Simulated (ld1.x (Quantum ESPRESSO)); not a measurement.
**Pseudopotential generation for Bi: ultrasoft, PBE**

Aim: build the potential from the settings below, then test how well it stands in for the atom: other configurations, scattering, ghost states and the plane-wave cutoff that it needs.

The numbers are computed with ld1.x (Quantum ESPRESSO) 7.5 (PBE, scalar-relativistic, spin-unpolarised reference atom).

## (1) The atom and the settings

Typed settings, in words:

```json
{
  "element": "bismuth (Bi, Z = 83)",
  "type": "ultrasoft",
  "frozen core": "[Xe] 4f14",
  "valence charge": "15",
  "reference configuration": "5d10 6s2 6p3",
  "partial waves": "6s (bound): rcut 1.40, rcutus 1.80 bohr; 6s channel at 3.35 Ry: rcut 1.40, rcutus 1.80 bohr; 6p (bound): rcut 1.90, rcutus 2.20 bohr; 6p channel at 4.8 Ry: rcut 1.90, rcutus 2.20 bohr; 5d (bound): rcut 1.25, rcutus 1.45 bohr; 5d channel at 1.85 Ry: rcut 1.25, rcutus 1.45 bohr",
  "local potential": "all-electron potential smoothed inside 1.25 bohr (lloc = -2)",
  "core correction": "not asked for",
  "augmentation charge": "PSQ, radius 0.95 bohr"
}
```

The outer shells as boxes (Hund's rule for the drawing; the calculation is spin-unpolarised):

```
[Xe] core
4f [↑↓][↑↓][↑↓][↑↓][↑↓][↑↓][↑↓]
5d [↑↓][↑↓][↑↓][↑↓][↑↓]
6s [↑↓]
6p [↑ ][↑ ][↑ ]
```

An earlier all-electron run gives the scale for the radii.

All-electron outer shells of the reference configuration (PBE, scalar-relativistic, ld1.x):

| shell | level (eV) | outermost node (bohr) | outermost maximum (bohr) |
| --- | --- | --- | --- |
| 4f | -152.59 | – | 0.34 |
| 5p | -95.86 | 0.48 | 0.86 |
| 5d | -27.08 | 0.51 | 1.03 |
| 6s | -14.48 | 0.98 | 1.88 |
| 6p | -4.57 | 1.14 | 2.44 |

## (2) Generation

Contents of Bi.in:

```
 &input
   title='Bi', zed=83., rel=1, dft='PBE', iswitch=3,
   config='[Xe] 4f14 5d10 6s2 6p3',
   nld=3, rlderiv=2.40, eminld=-4.0, emaxld=5.0, deld=0.02
 /
 &inputp
   pseudotype=3, tm=.true., lloc=-2, rcloc=1.25,
   nlcc=.false.,
   which_augfun='PSQ', rmatch_augfun=0.95,
   file_pseudopw='Bi.UPF', file_wfcaegen='ae.wfc', file_wfcncgen='nc.wfc', file_beta='beta', file_chi='chi', file_wfcusgen='us.wfc'
 /
6
6S  1  0   2.00   0.00  1.40  1.80  0.0
6S  1  0   0.00   3.35  1.40  1.80  0.0
6P  2  1   3.00   0.00  1.90  2.20  0.0
6P  2  1   0.00   4.80  1.90  2.20  0.0
5D  3  2  10.00   0.00  1.25  1.45  0.0
5D  3  2   0.00   1.85  1.25  1.45  0.0
 &test
   configts(1)='5d10 6s2 6p3'
 /
```

Command:

```console
$ ld1.x < Bi.in > Bi.out
```

The output, Bi.out (without the banner and most projector matrices):

```text
     Program LD1 v.7.5
     --------------------------- All-electron run ----------------------------

     Bi
     scalar relativistic calculation

     atomic number is 83.00
     dft =PBE   lsd =0 sic =0 latt =0  beta=0.20 tr2=1.0E-14
     Exchange-correlation= PBE
                           (   1   4   3   4   0   0   0)
     mesh =1283 r(mesh) = 100.09897 a.u. xmin = -7.00 dx = 0.01250
     1 Ry =  13.60569312 eV, c = 137.03599908

     n l     nl                  e(Ry)          e(Ha)          e(eV)
     1 0     1S 1( 2.00)     -6665.5073     -3332.7537    -90688.8472
     2 0     2S 1( 2.00)     -1197.5885      -598.7943    -16294.0217
     2 1     2P 1( 6.00)     -1024.1629      -512.0815    -13934.4465
     3 0     3S 1( 2.00)      -289.0843      -144.5421     -3933.1922
     3 1     3P 1( 6.00)      -239.5522      -119.7761     -3259.2741
     4 0     4S 1( 2.00)       -66.3549       -33.1775      -902.8047
     4 1     4P 1( 6.00)       -50.1307       -25.0653      -682.0624
     3 2     3D 1(10.00)      -189.8837       -94.9419     -2583.5000
     5 0     5S 1( 2.00)       -11.5973        -5.7987      -157.7897
     5 1     5P 1( 6.00)        -7.0454        -3.5227       -95.8579
     4 2     4D 1(10.00)       -31.6089       -15.8044      -430.0605
     4 3     4F 1(14.00)       -11.2154        -5.6077      -152.5933
     5 2     5D 1(10.00)        -1.9905        -0.9953       -27.0822
     6 0     6S 1( 2.00)        -1.0640        -0.5320       -14.4766
     6 1     6P 1( 3.00)        -0.3359        -0.1680        -4.5707

     final scf error:  3.7E-15 reached in  29 iterations

     Etot =  -43061.551493 Ry,  -21530.775746 Ha, -585882.255012 eV

     Ekin =   48864.622193 Ry,   24432.311096 Ha,  664837.054127 eV
     Encl = -107661.855134 Ry,  -53830.927567 Ha,-1464814.162009 eV
     Eh   =   16524.784288 Ry,    8262.392144 Ha,  224831.143949 eV
     Exc  =    -789.102840 Ry,    -394.551420 Ha,  -10736.291080 eV

     normalization and overlap integrals

     s(1S/1S) =  1.000000  <r> =   0.0158  <r2> =    0.0003  r(max) =   0.0096
     s(2S/2S) =  1.000000  <r> =   0.0665  <r2> =    0.0052  r(max) =   0.0561
     s(2P/2P) =  1.000000  <r> =   0.0605  <r2> =    0.0045  r(max) =   0.0471
     s(3S/3S) =  1.000000  <r> =   0.1716  <r2> =    0.0337  r(max) =   0.1582
     s(3P/3P) =  1.000000  <r> =   0.1737  <r2> =    0.0350  r(max) =   0.1582
     s(4S/4S) =  1.000000  <r> =   0.3770  <r2> =    0.1603  r(max) =   0.3565
     s(4P/4P) =  1.000000  <r> =   0.4026  <r2> =    0.1841  r(max) =   0.3748
     s(3D/3D) =  1.000000  <r> =   0.1575  <r2> =    0.0290  r(max) =   0.1295
     s(5S/5S) =  1.000000  <r> =   0.8309  <r2> =    0.7730  r(max) =   0.7739
     s(5P/5P) =  1.000000  <r> =   0.9481  <r2> =    1.0130  r(max) =   0.8553
     s(4D/4D) =  1.000000  <r> =   0.4225  <r2> =    0.2059  r(max) =   0.3795
     s(4F/4F) =  1.000000  <r> =   0.4410  <r2> =    0.2322  r(max) =   0.3434
     s(5D/5D) =  1.000000  <r> =   1.2346  <r2> =    1.7660  r(max) =   1.0316
     s(6S/6S) =  1.000000  <r> =   2.1725  <r2> =    5.3476  r(max) =   1.8798
     s(6P/6P) =  1.000000  <r> =   3.0603  <r2> =   10.8777  r(max) =   2.4441

     ------------------------ End of All-electron run ------------------------

     --------------------- Generating US pseudopotential ---------------------

      Generating local potential from pseudized AE potential:
      Matching radius rcloc =   1.2500
      Enforcing V''(0)=0 (lloc=-2)

      Local pseudo, rcloc= 1.260 Estimated cut-off energy=    20.12 Ry
      Wfc-us  6S rcutus= 1.788  Estimated cut-off energy=    13.58 Ry
      Wfc-us  6S rcutus= 1.788  Estimated cut-off energy=    20.50 Ry
      Wfc-us  6P rcutus= 2.184  Estimated cut-off energy=    15.26 Ry
      Wfc-us  6P rcutus= 2.184  Estimated cut-off energy=    26.83 Ry
      Wfc-us  5D rcutus= 1.464  Estimated cut-off energy=    54.56 Ry
      Wfc-us  5D rcutus= 1.464  Estimated cut-off energy=    81.91 Ry

     Q pseudized with Bessel functions
     Expected ecutrho=     447.5287 due to l1=  2   l2=  2

     ------------------- End of pseudopotential generation -------------------

     [... the all-electron block is printed once more ...]


     Computing logarithmic derivative in   2.39870
     Computing logarithmic derivative in   2.39870
     Computing the partial wave expansion
     R is outside the sphere for l=    0 j= 0.00
     R is outside the sphere for l=    0 j= 0.00
     R is outside the sphere for l=    1 j= 0.00
     R is outside the sphere for l=    1 j= 0.00
     R is outside the sphere for l=    2 j= 0.00
     R is outside the sphere for l=    2 j= 0.00

     ---------------------- Testing the pseudopotential ----------------------

     Bi
     scalar relativistic calculation

     atomic number is 83.00   valence charge is 15.00
     dft =PBE   lsd =0 sic =0 latt =0  beta=0.20 tr2=1.0E-14
     mesh =1283 r(mesh) = 100.09897 xmin = -7.00 dx = 0.01250

     n l     nl             e AE (Ry)        e PS (Ry)    De AE-PS (Ry)
     3 2     5D   1(10.00)       -1.99050       -1.99051        0.00001
     1 0     6S   1( 2.00)       -1.06401       -1.06402        0.00001
     2 1     6P   1( 3.00)       -0.33594       -0.33594        0.00000

     eps = 9.3E-15  iter =  5

     Etot =  -43061.551493 Ry,  -21530.775746 Ha, -585882.255012 eV
     Etotps =  -142.018654 Ry,     -71.009327 Ha,   -1932.262226 eV

     Ekin =      78.457720 Ry,      39.228860 Ha,    1067.471658 eV
     Encl =    -331.120591 Ry,    -165.560295 Ha,   -4505.125143 eV
     Ehrt =     123.789142 Ry,      61.894571 Ha,    1684.237074 eV
     Ecxc =     -16.202362 Ry,      -8.101181 Ha,    -220.444359 eV
     Epseu=       3.057437 Ry,       1.528718 Ha,      41.598544 eV

     ---------------------- End of pseudopotential test ----------------------
```

Wall time 1.8 s (1 thread of Neoverse-V2, shared host). (Generation and the later configuration tests together.)

Partial waves on a coarse radial grid (AE all-electron, PS pseudo):

```csv
r (bohr),6p AE,6p PS,5d AE,5d PS
0.110,-0.1170,0.0026,0.3436,0.0054
0.220,0.0634,0.0106,-0.2419,0.0412
0.330,0.1782,0.0237,-0.5186,0.1279
0.440,0.0406,0.0420,-0.2716,0.2693
0.550,-0.1436,0.0652,0.1514,0.4512
0.660,-0.2593,0.0932,0.5333,0.6460
0.770,-0.2859,0.1257,0.8015,0.8209
0.880,-0.2421,0.1623,0.9540,0.9480
0.990,-0.1543,0.2024,1.0140,1.0124
1.100,-0.0454,0.2453,1.0092,1.0146
1.210,0.0686,0.2903,0.9633,0.9690
1.320,0.1777,0.3364,0.8941,0.8961
1.430,0.2764,0.3827,0.8139,0.8139
1.540,0.3622,0.4281,0.7305,0.7305
1.650,0.4344,0.4715,0.6491,0.6491
1.760,0.4935,0.5117,0.5724,0.5724
1.870,0.5404,0.5476,0.5018,0.5018
1.980,0.5764,0.5783,0.4380,0.4380
2.090,0.6027,0.6028,0.3810,0.3810
2.200,0.6205,0.6205,0.3305,0.3305
2.310,0.6311,0.6311,0.2860,0.2860
2.420,0.6356,0.6356,0.2471,0.2471
2.530,0.6349,0.6349,0.2132,0.2132
2.640,0.6299,0.6299,0.1837,0.1837
2.750,0.6213,0.6213,0.1581,0.1581
2.860,0.6098,0.6098,0.1360,0.1360
```

## (3) Transferability test

Contents of Bi.test.in:

```
 &input
   title='Bi', zed=83., rel=1, dft='PBE', iswitch=2,
   config='[Xe] 4f14 5d10 6s2 6p3'
 /
 &test
   file_pseudo='Bi.UPF', nconf=8,
   configts(1)='5d10 6s2 6p3',
   configts(2)='5d10 6s2 6p2',
   configts(3)='5d10 6s2 6p1',
   configts(4)='5d10 6s2 6p0',
   configts(5)='5d10 6s2 6p3.3',
   configts(6)='5d10 6s1 6p4',
   configts(7)='5d10 6s1 6p0',
   configts(8)='5d10 6s2 6p2.5'
 /
```

Command:

```console
$ ld1.x < Bi.test.in > Bi.test.out
```

Bi.test.out, the pseudopotential blocks:

```text
     ---------------------- Testing the pseudopotential ----------------------

     Bi
     scalar relativistic calculation

     atomic number is 83.00   valence charge is 15.00
     dft =PBE   lsd =0 sic =0 latt =0  beta=0.20 tr2=1.0E-14
     mesh =1283 r(mesh) = 100.09897 xmin = -7.00 dx = 0.01250

     n l     nl             e AE (Ry)        e PS (Ry)    De AE-PS (Ry)
     3 2     5D   1(10.00)       -1.99050       -1.99051        0.00001
     1 0     6S   1( 2.00)       -1.06401       -1.06402        0.00001
     2 1     6P   1( 3.00)       -0.33594       -0.33594        0.00000

     eps = 9.3E-15  iter =  5

     Etot =  -43061.551493 Ry,  -21530.775746 Ha, -585882.255013 eV
     Etotps =  -142.018654 Ry,     -71.009327 Ha,   -1932.262226 eV

     Ekin =      78.457720 Ry,      39.228860 Ha,    1067.471658 eV
     Encl =    -331.120591 Ry,    -165.560295 Ha,   -4505.125143 eV
     Ehrt =     123.789142 Ry,      61.894571 Ha,    1684.237074 eV
     Ecxc =     -16.202362 Ry,      -8.101181 Ha,    -220.444359 eV
     Epseu=       3.057437 Ry,       1.528718 Ha,      41.598544 eV

     ---------------------- End of pseudopotential test ----------------------

     ---------------------- Testing the pseudopotential ----------------------

     Bi
     [...]
     n l     nl             e AE (Ry)        e PS (Ry)    De AE-PS (Ry)
     3 2     5D   1(10.00)       -2.58649       -2.58709        0.00060
     1 0     6S   1( 2.00)       -1.62502       -1.62642        0.00139
     2 1     6P   1( 2.00)       -0.84073       -0.84045       -0.00028

     eps = 6.3E-15  iter = 27

     Etot =  -43060.969920 Ry,  -21530.484960 Ha, -585874.342311 eV
     Etotps =  -141.436815 Ry,     -70.718408 Ha,   -1924.345907 eV
     dEtot_ae =       0.581573 Ry
     dEtot_ps =       0.581839 Ry,   Delta E=      -0.000266 Ry

     [...]
     ---------------------- End of pseudopotential test ----------------------

     ---------------------- Testing the pseudopotential ----------------------

     Bi
     [...]
     n l     nl             e AE (Ry)        e PS (Ry)    De AE-PS (Ry)
     3 2     5D   1(10.00)       -3.27313       -3.27826        0.00513  !
     1 0     6S   1( 2.00)       -2.25679       -2.26103        0.00424
     2 1     6P   1( 1.00)       -1.41074       -1.40416       -0.00658  !

     eps = 8.0E-15  iter = 21

     Etot =  -43059.849300 Ry,  -21529.924650 Ha, -585859.095501 eV
     Etotps =  -140.318203 Ry,     -70.159101 Ha,   -1909.126405 eV
     dEtot_ae =       1.702193 Ry
     dEtot_ps =       1.700451 Ry,   Delta E=       0.001741 Ry

     [...]
     ---------------------- End of pseudopotential test ----------------------

     ---------------------- Testing the pseudopotential ----------------------

     Bi
     [...]
     n l     nl             e AE (Ry)        e PS (Ry)    De AE-PS (Ry)
     3 2     5D   1(10.00)       -4.02884       -4.03930        0.01046  !
     1 0     6S   1( 2.00)       -2.93979       -2.94280        0.00300
     2 1     6P   1( 0.00)       -2.02934       -2.00998       -0.01937  !

     eps = 9.3E-15  iter = 31

     Etot =  -43058.133641 Ry,  -21529.066820 Ha, -585835.752762 eV
     Etotps =  -138.614817 Ry,     -69.307408 Ha,   -1885.950657 eV
     dEtot_ae =       3.417852 Ry
     dEtot_ps =       3.403838 Ry,   Delta E=       0.014015 Ry

     [...]
     ---------------------- End of pseudopotential test ----------------------

     ---------------------- Testing the pseudopotential ----------------------

     Bi
     [...]
     n l     nl             e AE (Ry)        e PS (Ry)    De AE-PS (Ry)
     3 2     5D   1(10.00)       -1.83530       -1.83554        0.00024
     1 0     6S   1( 2.00)       -0.91510       -0.91507       -0.00003
     2 1     6P   1( 3.30)       -0.20185       -0.20183       -0.00001

     eps = 1.5E-15  iter = 20

     Etot =  -43061.631878 Ry,  -21530.815939 Ha, -585883.348711 eV
     Etotps =  -142.099075 Ry,     -71.049537 Ha,   -1933.356402 eV
     dEtot_ae =      -0.080385 Ry
     dEtot_ps =      -0.080420 Ry,   Delta E=       0.000035 Ry

     [...]
     ---------------------- End of pseudopotential test ----------------------

     ---------------------- Testing the pseudopotential ----------------------

     Bi
     [...]
     n l     nl             e AE (Ry)        e PS (Ry)    De AE-PS (Ry)
     3 2     5D   1(10.00)       -2.10951       -2.11410        0.00459
     1 0     6S   1( 1.00)       -1.13925       -1.13906       -0.00019
     2 1     6P   1( 4.00)       -0.38533       -0.38421       -0.00112

     eps = 6.9E-15  iter = 15

     Etot =  -43060.810449 Ry,  -21530.405225 Ha, -585872.172598 eV
     Etotps =  -141.277662 Ry,     -70.638831 Ha,   -1922.180518 eV
     dEtot_ae =       0.741044 Ry
     dEtot_ps =       0.740992 Ry,   Delta E=       0.000052 Ry

     [...]
     ---------------------- End of pseudopotential test ----------------------

     ---------------------- Testing the pseudopotential ----------------------

     Bi
     [...]
     n l     nl             e AE (Ry)        e PS (Ry)    De AE-PS (Ry)
     3 2     5D   1(10.00)       -4.95803       -4.97153        0.01350  !
     1 0     6S   1( 1.00)       -3.74284       -3.74078       -0.00206
     2 1     6P   1( 0.00)       -2.75312       -2.72791       -0.02521  !

     eps = 4.7E-15  iter = 29

     Etot =  -43054.796417 Ry,  -21527.398209 Ha, -585790.347524 eV
     Etotps =  -135.275276 Ry,     -67.637638 Ha,   -1840.513887 eV
     dEtot_ae =       6.755076 Ry
     dEtot_ps =       6.743379 Ry,   Delta E=       0.011697 Ry

     [...]
     ---------------------- End of pseudopotential test ----------------------

     ---------------------- Testing the pseudopotential ----------------------

     Bi
     [...]
     n l     nl             e AE (Ry)        e PS (Ry)    De AE-PS (Ry)
     3 2     5D   1(10.00)       -2.27515       -2.27504       -0.00010
     1 0     6S   1( 2.00)       -1.33379       -1.33418        0.00039
     2 1     6P   1( 2.50)       -0.57861       -0.57866        0.00005

     eps = 8.2E-15  iter = 16

     Etot =  -43061.323869 Ry,  -21530.661935 Ha, -585879.158035 eV
     Etotps =  -141.790903 Ry,     -70.895452 Ha,   -1929.163519 eV
     dEtot_ae =       0.227624 Ry
     dEtot_ps =       0.227751 Ry,   Delta E=      -0.000127 Ry

     [...]
     ---------------------- End of pseudopotential test ----------------------
```

The tests as a table, with energies relative to 5d10 6s2 6p3.

```csv
valence configuration,charge,ΔE all-electron (eV),error AE − PS (meV)
5d10 6s2 6p2,+1,7.913,-3.6
5d10 6s2 6p1,+2,23.160,+24
5d10 6s2 6p0,+3,46.502,+191
5d10 6s2 6p3.3,-0.3,-1.094,+0.5
5d10 6s1 6p4,0,10.082,+0.7
5d10 6s1 6p0,+4,91.907,+159
5d10 6s2 6p2.5,+0.5,3.097,-1.7
```

## (4) Logarithmic derivatives

Taken from the files of the generation run. The phase is arctan(r·u′/u) with u = r·R, unwrapped, with energies in Ry. A pole is an energy at which the radial function vanishes at the test radius. The pseudo phase is shifted by a multiple of π to meet the all-electron one at the reference energy. Levels narrower than the energy grid can be missing from the poles. The last column is the largest difference on the grid between −1 and +1 Ry.

| channel | radius (bohr) | reference (Ry) | poles AE | poles PS | window around the reference with phases within 0.05 rad (Ry) | largest difference near zero (rad) |
| --- | --- | --- | --- | --- | --- | --- |
| s | 2.40 | -1.06 | 0.72 | 0.72 | the whole range | 0.000 |
| p | 2.40 | -0.34 | 2.79 | 2.77, 4.02 | below 4.0 | 0.002 |
| d | 2.40 | -1.99 | -1.79 | -1.79 | the whole range | 0.000 |

Phases (rad) along the scan:

```csv
E (Ry),p AE,p PS,s AE,s PS
-4.00,1.331,1.328,1.290,1.289
-3.52,1.309,1.307,1.251,1.251
-3.04,1.281,1.278,1.193,1.193
-2.56,1.242,1.240,1.093,1.093
-2.08,1.186,1.184,0.882,0.882
-1.60,1.097,1.095,0.288,0.287
-1.12,0.933,0.932,-0.774,-0.774
-0.64,0.572,0.572,-1.246,-1.246
-0.16,-0.217,-0.217,-1.426,-1.426
0.32,-0.926,-0.928,-1.519,-1.519
0.80,-1.235,-1.236,-1.580,-1.580
1.28,-1.381,-1.383,-1.625,-1.625
1.76,-1.466,-1.468,-1.665,-1.665
2.24,-1.523,-1.524,-1.703,-1.703
2.72,-1.565,-1.567,-1.744,-1.744
3.20,-1.600,-1.602,-1.794,-1.794
3.68,-1.632,-1.635,-1.859,-1.859
4.16,-1.662,-4.801,-1.958,-1.959
4.64,-1.694,-4.836,-2.133,-2.136
```

## (5) Cutoff and ghost test in a Bessel basis

This step uses the generator's waves and projectors in a separate script. Basis: spherical Bessel functions vanishing at 20 bohr, q² up to the cutoff; potential fixed at the reference.

All-electron valence levels (Ry): 6s -1.0640, 6p -0.3359, 5d -1.9905. The lowest levels of each channel (Ry) by cutoff; the last column sums, over occupied levels, occupation times the distance from the level at 400 Ry. A positive value at high cutoff is not a bound level.

```csv
cutoff (Ry),s #1,s #2,p #1,d #1,f #1,Σ f·Δε (mRy)
8,-1.0555,-0.0480,-0.3341,-0.3492,0.1073,16436.3
18,-2.8523,-1.0626,-0.3359,-1.4555,0.1073,5353.4
35,-4.9553,-1.0639,-0.3360,-1.9506,0.1073,399.5
55,-5.0836,-1.0640,-0.3360,-1.9896,0.1073,9.4
90,-5.0869,-1.0641,-0.3360,-1.9905,0.1073,1.1
110,-5.0870,-1.0641,-0.3360,-1.9905,0.1073,0.9
140,-5.0871,-1.0641,-0.3360,-1.9906,0.1073,0.2
400,-5.0871,-1.0641,-0.3360,-1.9906,0.1073,0.0
```

The sum stays within 10 mRy from 55 Ry and within 1 mRy from 110 Ry. The sum leaves out empty levels, which can need more. Ghost test: ghost state, bound below the all-electron valence or empty levels of the same l: s at -69.2 eV.

## (6) What came out

| quantity | value |
| --- | --- |
| cutoffs for 10 and 1 mRy, occupied levels | 55 Ry and 110 Ry |
| bound ghosts | s at -69.21 eV |
| largest test error (AE − PS) | +191 meV, for 5d10 6s2 6p0 |
| largest phase difference near zero energy, channels read | 0.002 rad |
| lowest eigenvalue of the overlap (Bessel basis) | 0.565 (d) |
| density cutoff estimated by the generator | 448 Ry |

**Reading.** It has a bound ghost (s), a state that the atom doesn't have, and that rules the file out. The worst unpolarised test, 5d10 6s2 6p0, is off by 191 meV on 46.5 eV; by total energies transferability rates as poor. That test lies far up in energy; among those under 40 eV, nearer to bonding, the largest error is 24 meV. The potential is of middling hardness: the looser tolerance needs 55 Ry. The slowest occupied level is 5d: taken alone it needs 55 Ry to come within 1 mRy, against 21 Ry for 6s. Near zero energy the phases of the channels with partial waves agree within 0.002 rad. All of this concerns the isolated atom, not yet a solid.
